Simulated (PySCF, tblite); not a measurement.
# CHAlNO−: diradical character, part 3 of 3

tblite 0.8.0 and PySCF 2.14.0. Atoms count from 0.

## (17) Diradical character: CASSCF and SC-NEVPT2/def2-SVP (2,2) in toluene, geometry of multiplicity 1

Job settings and geometry (Å):

```
{"job": {"kind": "cas", "basis": "def2-SVP", "active": "natural", "max": 8, "thr": 0.006, "orbitals": "high", "solvent": "toluene"}, "charge": -1, "high_spin_multiplicity": 3}
Al     1.631973    -0.853584    -0.144756
N     -0.153697    -0.142663    -0.058825
C     -1.319356     0.103813    -0.091229
O     -2.486068     0.354083    -0.122275
H      2.344492     0.543956     0.511613
```

With the program's defaults for keys left out, this is: CASSCF and SC-NEVPT2/def2-SVP spin states, IEF-PCM toluene.

Standard output:

```text
start orbitals: natural orbitals of the high-spin HF determinant (converged)
active space: 2 electrons in 2 orbitals, 17 closed; orbitals optimised for multiplicities 3
macro   0  E = -409.5321410123  dE =  0.000e+00  |g| = 7.251e-03
macro   1  E = -409.5321680431  dE = -2.703e-05  |g| = 2.988e-03
macro   2  E = -409.5321753068  dE = -7.264e-06  |g| = 9.799e-04
macro   3  E = -409.5321757028  dE = -3.960e-07  |g| = 4.380e-04
macro   4  E = -409.5321757910  dE = -8.823e-08  |g| = 2.110e-04
CASSCF converged, mean energy = -409.5321757910
2S+1 = 3  root 0  E(CAS) = -409.53217579  E(NEVPT2) = -410.03658977  occupations 1.000 1.000
2S+1 = 1  root 0  E(CAS) = -409.55895524  E(NEVPT2) = -410.07697920  occupations 1.904 0.096
2S+1 = 1  root 1  E(CAS) = -409.43700452  E(NEVPT2) = -409.97587661  occupations 1.000 1.000
2S+1 = 1  root 2  E(CAS) = -409.33598235  E(NEVPT2) = -409.87352879  occupations 1.904 0.096
D(spin-spin) = -0.1229 cm-1, E/D = 0.168
D(spin-orbit) = -0.0263 cm-1, D(total) = -0.1097 cm-1, E/D = 0.076
```

It took 1.1 s on 1 thread of Arm Neoverse V1, shared host; peak memory 0.3 GiB.

The solvent's field is frozen at that of the high-spin determinant; only differences between these total energies have meaning.

J and the spin gap of this run are not to be taken as properties: the orbitals were optimised for multiplicity 3 alone, so the other state lies too high.

## (18) Diradical character: TPSS/def2-SVP, grid 1, geometry of multiplicity 1

Job settings and geometry (Å):

```
{"job": {"kind": "bs", "xc": "TPSS", "basis": "def2-SVP", "rks": true, "grid": 1}, "charge": -1, "high_spin_multiplicity": 3}
Al     1.631973    -0.853584    -0.144756
N     -0.153697    -0.142663    -0.058825
C     -1.319356     0.103813    -0.091229
O     -2.486068     0.354083    -0.122275
H      2.344492     0.543956     0.511613
```

Method: TPSS/def2-SVP high-spin, broken-symmetry and restricted single points, gas phase.

Standard output:

```text
high-spin state, multiplicity 3
final grid: 24304 points
cycle   1  E = -410.8221697352  dE =  4.627e-01  |g| = 5.799e-01  |ddm| = 2.084e+00
cycle   2  E = -409.8543200393  dE =  9.678e-01  |g| = 1.424e+00  |ddm| = 1.720e+00
cycle   3  E = -410.9040062706  dE = -1.050e+00  |g| = 3.350e-01  |ddm| = 1.474e+00
cycle   4  E = -410.9545411954  dE = -5.053e-02  |g| = 1.806e-01  |ddm| = 4.350e-01
cycle   5  E = -410.9676138725  dE = -1.307e-02  |g| = 4.509e-02  |ddm| = 1.778e-01
cycle   6  E = -410.9689350952  dE = -1.321e-03  |g| = 1.970e-02  |ddm| = 7.730e-02
cycle   7  E = -410.9691245038  dE = -1.894e-04  |g| = 3.002e-03  |ddm| = 2.059e-02
cycle   8  E = -410.9691311792  dE = -6.675e-06  |g| = 1.466e-03  |ddm| = 8.325e-03
cycle   9  E = -410.9691337972  dE = -2.618e-06  |g| = 3.519e-04  |ddm| = 3.606e-03
cycle  10  E = -410.9691339175  dE = -1.204e-07  |g| = 7.625e-05  |ddm| = 7.284e-04
cycle  11  E = -410.9691339253  dE = -7.816e-09  |g| = 2.704e-05  |ddm| = 1.907e-04
converged SCF energy = -410.9691339253

broken-symmetry state, M_S = 0, start: spins of the second site flipped
final grid: 24304 points
cycle   1  E = -411.0067912179  dE = -4.749e-02  |g| = 4.317e-02  |ddm| = 8.719e-01
cycle   2  E = -411.0091269390  dE = -2.336e-03  |g| = 3.091e-02  |ddm| = 1.810e-01
cycle   3  E = -411.0094640930  dE = -3.372e-04  |g| = 3.768e-02  |ddm| = 8.372e-02
cycle   4  E = -411.0102256777  dE = -7.616e-04  |g| = 1.341e-02  |ddm| = 4.369e-02
cycle   5  E = -411.0104753136  dE = -2.496e-04  |g| = 5.508e-03  |ddm| = 3.245e-02
cycle   6  E = -411.0107506922  dE = -2.754e-04  |g| = 5.098e-03  |ddm| = 6.225e-02
cycle   7  E = -411.0109062497  dE = -1.556e-04  |g| = 2.349e-03  |ddm| = 4.974e-02
cycle   8  E = -411.0110229730  dE = -1.167e-04  |g| = 1.159e-03  |ddm| = 6.271e-02
cycle   9  E = -411.0110719175  dE = -4.894e-05  |g| = 4.713e-04  |ddm| = 5.967e-02
cycle  10  E = -411.0110764105  dE = -4.493e-06  |g| = 1.853e-04  |ddm| = 2.154e-02
cycle  11  E = -411.0110764478  dE = -3.739e-08  |g| = 7.386e-05  |ddm| = 5.915e-03
cycle  12  E = -411.0110765124  dE = -6.454e-08  |g| = 5.476e-05  |ddm| = 2.307e-03
cycle  13  E = -411.0110765173  dE = -4.874e-09  |g| = 1.622e-05  |ddm| = 5.295e-04
converged SCF energy = -411.0110765173

<S^2> high spin = 2.0021, broken symmetry = 0.0000
E(HS) - E(BS) = 9205.33 cm-1
J_noodleman = -9205.33 cm-1
J_unprojected = -4602.67 cm-1
J_yamaguchi = -4597.85 cm-1

restricted closed-shell singlet
final grid: 24304 points
cycle   1  E = -411.0097147924  dE = -3.953e-03  |g| = 5.932e-02  |ddm| = 4.961e-01
cycle   2  E = -411.0059157543  dE =  3.799e-03  |g| = 1.419e-01  |ddm| = 2.762e-01
cycle   3  E = -411.0107206302  dE = -4.805e-03  |g| = 3.769e-02  |ddm| = 1.385e-01
cycle   4  E = -411.0110596464  dE = -3.390e-04  |g| = 8.579e-03  |ddm| = 4.088e-02
cycle   5  E = -411.0110742667  dE = -1.462e-05  |g| = 3.288e-03  |ddm| = 1.083e-02
cycle   6  E = -411.0110764802  dE = -2.213e-06  |g| = 3.664e-04  |ddm| = 2.679e-03
cycle   7  E = -411.0110765150  dE = -3.477e-08  |g| = 7.350e-05  |ddm| = 5.930e-04
cycle   8  E = -411.0110765173  dE = -2.298e-09  |g| = 1.686e-05  |ddm| = 2.411e-04
converged SCF energy = -411.0110765173
```

It took 6.8 s on 1 thread of Arm Neoverse V1, shared host; peak memory 0.3 GiB.

The broken-symmetry state collapsed to a closed shell, so its J has no meaning.

In short:

```csv
quantity,value
closed shell less high spin,-26.3 kcal/mol
```

## (19) Spin gaps side by side

J for H = −2J S1·S2; the gap is low spin less high spin (projected; unprojected where the broken-symmetry state collapsed; or NEVPT2):

```csv
step,level,geometry,J (cm⁻¹),gap (kcal/mol),time
5,"CASSCF and SC-NEVPT2/def2-SVP (2,2)",geometry of multiplicity 3,–,-16.5,1 s
7,HF/def2-SVP,geometry of multiplicity 3,-1830,-10.5,0.5 s
12,"CASSCF and SC-NEVPT2/def2-SVP (2,2)",geometry of multiplicity 1,–,-28.7,1 s
15,TPSS/def2-SVP,geometry of multiplicity 1,–,-26.3,11 s
16,PBE/def2-SVP,geometry of multiplicity 1,–,-26.7,4.2 s
18,"TPSS/def2-SVP, grid 1",geometry of multiplicity 1,–,-26.3,6.8 s
```

CASSCF times leave out a start SCF that an earlier step had already made.

## (20) Outcome

The summary covers parts 1 to 3.

| quantity | value |
| --- | --- |
| low less high spin (NEVPT2) (step 5, CASSCF and SC-NEVPT2/def2-SVP (2,2), geometry of multiplicity 3) | -16.5 kcal/mol |
| diradical index y0 (step 5, CASSCF and SC-NEVPT2/def2-SVP (2,2), geometry of multiplicity 3) | 0.13 |
| zero-field D (step 5, CASSCF and SC-NEVPT2/def2-SVP (2,2), geometry of multiplicity 3) | -0.089 cm⁻¹ |
| relaxed multiplicity 1 less 3 (PBE0-D3(BJ)/def2-SVP, unprojected, ⟨S²⟩ 0.00 and 2.00) | -21.3 kcal/mol |

Step 6 is set aside for J and the spin gap: the orbitals were optimised for multiplicity 1 alone, so the other state lies too high. Step 8 is set aside for J and the spin gap: the broken-symmetry state has ⟨S²⟩ 0.19 where antiparallel sites give about 1.0, so the electrons meant to stay apart are largely paired. Step 9 is set aside for J and the spin gap: the broken-symmetry state has ⟨S²⟩ 0.09 where antiparallel sites give about 1.0, so the electrons meant to stay apart are largely paired. Step 10 is set aside for J and the spin gap: the orbitals were optimised for multiplicity 3 alone, so the other state lies too high. At the multireference level the electrons (geometry of multiplicity 3) pair up, so the J of the broken-symmetry determinants there is a formal number. In steps 5, 12 y0 is under 0.15: in the low-spin state the magnetic electrons pair up in one orbital, so J is a formal number and only the gap is given.
